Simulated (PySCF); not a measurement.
# C8H14O2: the cost of one run

Program: PySCF 2.14.0. Level of theory: levels as typed in each script, gas phase, geometry from GFN2-xTB. These are calculated values, not measurements.

### Step 1. The system as given

SMILES `CC(C)(C)OC(=O)C(C)=C`, 24 atoms, charge 0, spin multiplicity 1.

Bond lengths: C1–C2 1.529 Å, C1–H11 1.086 Å, C1–H12 1.087 Å, C1–H13 1.087 Å, C2–C3 1.528 Å, C2–C4 1.529 Å, C2–O5 1.449 Å, C3–H14 1.088 Å, C3–H15 1.086 Å, C3–H16 1.086 Å, C4–H17 1.086 Å, C4–H18 1.088 Å, C4–H19 1.086 Å, O5–C6 1.331 Å, C6–O7 1.209 Å, C6–C8 1.494 Å, C8–C9 1.495 Å, C8–C10 1.328 Å and more. Angles: C2–C1–H11 110.0°, C2–C1–H12 110.1°, C2–C1–H13 110.0°, H11–C1–H12 109.1°, H11–C1–H13 109.1°, H12–C1–H13 108.5°, C1–C2–C3 110.5°, C1–C2–C4 110.5°, C1–C2–O5 104.0°, C3–C2–C4 111.2°, C3–C2–O5 110.3°, C4–C2–O5 110.2°, C2–C3–H14 110.0°, C2–C3–H15 110.4°, C2–C3–H16 109.6°, H14–C3–H15 108.9°, H14–C3–H16 109.0°, H15–C3–H16 108.9° and more.

Coordinates:

| atom | x (Å) | y (Å) | z (Å) |
| --- | --- | --- | --- |
| C1 | 2.4464 | 1.3811 | 0.0000 |
| C2 | 1.6377 | 0.0830 | 0.0003 |
| C3 | 1.9306 | -0.7297 | 1.2609 |
| C4 | 1.9305 | -0.7298 | -1.2609 |
| O5 | 0.2591 | 0.5284 | -0.0001 |
| C6 | -0.7502 | -0.3399 | -0.0001 |
| O7 | -0.6382 | -1.5435 | -0.0003 |
| C8 | -2.0772 | 0.3467 | 0.0002 |
| C9 | -3.2491 | -0.5817 | 0.0002 |
| C10 | -2.1794 | 1.6709 | -0.0002 |
| H11 | 3.5091 | 1.1576 | 0.0001 |
| H12 | 2.2071 | 1.9691 | -0.8824 |
| H13 | 2.2073 | 1.9692 | 0.8821 |
| H14 | 1.6675 | -0.1532 | 2.1454 |
| H15 | 1.3558 | -1.6515 | 1.2583 |
| H16 | 2.9885 | -0.9738 | 1.3005 |
| H17 | 2.9883 | -0.9740 | -1.3006 |
| H18 | 1.6672 | -0.1535 | -2.1455 |
| H19 | 1.3556 | -1.6517 | -1.2581 |
| H20 | -4.1840 | -0.0290 | 0.0007 |
| H21 | -3.2080 | -1.2274 | -0.8752 |
| H22 | -3.2079 | -1.2273 | 0.8759 |
| H23 | -1.3098 | 2.3037 | -0.0002 |
| H24 | -3.1396 | 2.1598 | -0.0008 |

### Step 2. Localised orbitals (HF/6-31g*)

input.py reads:

```python
import numpy as np
from pyscf import gto, scf, dft, lo
from pyscf.data.elements import chemcore

def solve(mol, dm0=None, hcore=None):
    mf = scf.UHF(mol) if mol.spin else scf.RHF(mol)
    mf = mf.density_fit(auxbasis='def2-universal-jkfit')
    mf.conv_tol, mf.max_cycle = 1e-8, 80
    if hcore is not None:
        mf.get_hcore = lambda *args: hcore
    mf.kernel(dm0)
    if not mf.converged:
        mf = mf.newton().run(mf.mo_coeff, mf.mo_occ, max_cycle=30)
    assert mf.converged, 'SCF not converged'
    return mf

mol = gto.M(atom='''
C      2.44643     1.38108     0.00002
C      1.63770     0.08296     0.00035
C      1.93064    -0.72969     1.26085
C      1.93048    -0.72984    -1.26087
O      0.25911     0.52845    -0.00008
C     -0.75022    -0.33989    -0.00009
O     -0.63817    -1.54352    -0.00031
C     -2.07725     0.34670     0.00020
C     -3.24913    -0.58174     0.00024
C     -2.17943     1.67087    -0.00021
H      3.50915     1.15762     0.00005
H      2.20714     1.96909    -0.88245
H      2.20725     1.96919     0.88209
H      1.66750    -0.15324     2.14543
H      1.35578    -1.65152     1.25829
H      2.98847    -0.97381     1.30049
H      2.98831    -0.97396    -1.30060
H      1.66724    -0.15348    -2.14547
H      1.35563    -1.65166    -1.25813
H     -4.18395    -0.02896     0.00068
H     -3.20802    -1.22745    -0.87521
H     -3.20792    -1.22735     0.87588
H     -1.30977     2.30367    -0.00016
H     -3.13960     2.15978    -0.00078
''', basis='6-31g*', charge=0, spin=0, verbose=4)
mf = solve(mol)
occ_all = mf.mo_coeff[:, mf.mo_occ > 0]
occ = occ_all[:, chemcore(mol):]
bo = lo.Boys(mol, occ)
loc = bo.kernel()
for _ in range(5):
    new, stable = bo.stability(return_status=True)
    if stable:
        break
    loc = bo.kernel(new)
fock, s = mf.get_fock(), mf.get_ovlp()
ortho = lo.orth_ao(mol, 'meta_lowdin')
labels = mol.ao_labels(fmt=None)
vir = loc[:, :0]
both = np.hstack([loc, vir])
p = (ortho.T @ s @ both) ** 2
pop = np.array([p[[l[0] == a for l in labels]].sum(0) for a in range(mol.natm)])
spd = np.array([[p[[l[0] == a and l[2][-1] == k for l in labels]].sum(0) for k in 'spd'] for a in range(mol.natm)])
eps = np.einsum('pi,pq,qi->i', both, fock, both)
for i in np.argsort(eps):
    top = np.argsort(-pop[:, i])[:3]
    print('%3d %s %9.4f Eh ' % (i + 1, 'occ' if i < loc.shape[1] else 'vir', eps[i]), '  '.join('%s%d %.3f' % (mol.atom_symbol(a), a + 1, pop[a, i]) for a in top))
np.savez('result.npz', c=both, nocc=loc.shape[1], pop=pop, spd=spd, eps=eps, e=mf.e_tot)
```

Started as:

```bash
OMP_NUM_THREADS=1 python input.py
```

Q: Estimate wall time and peak memory on 1 thread of Intel Xeon Platinum 8375C at 2.90GHz (Ice Lake), shared host.

About 5.1 s, with a peak of 0.35 GiB.
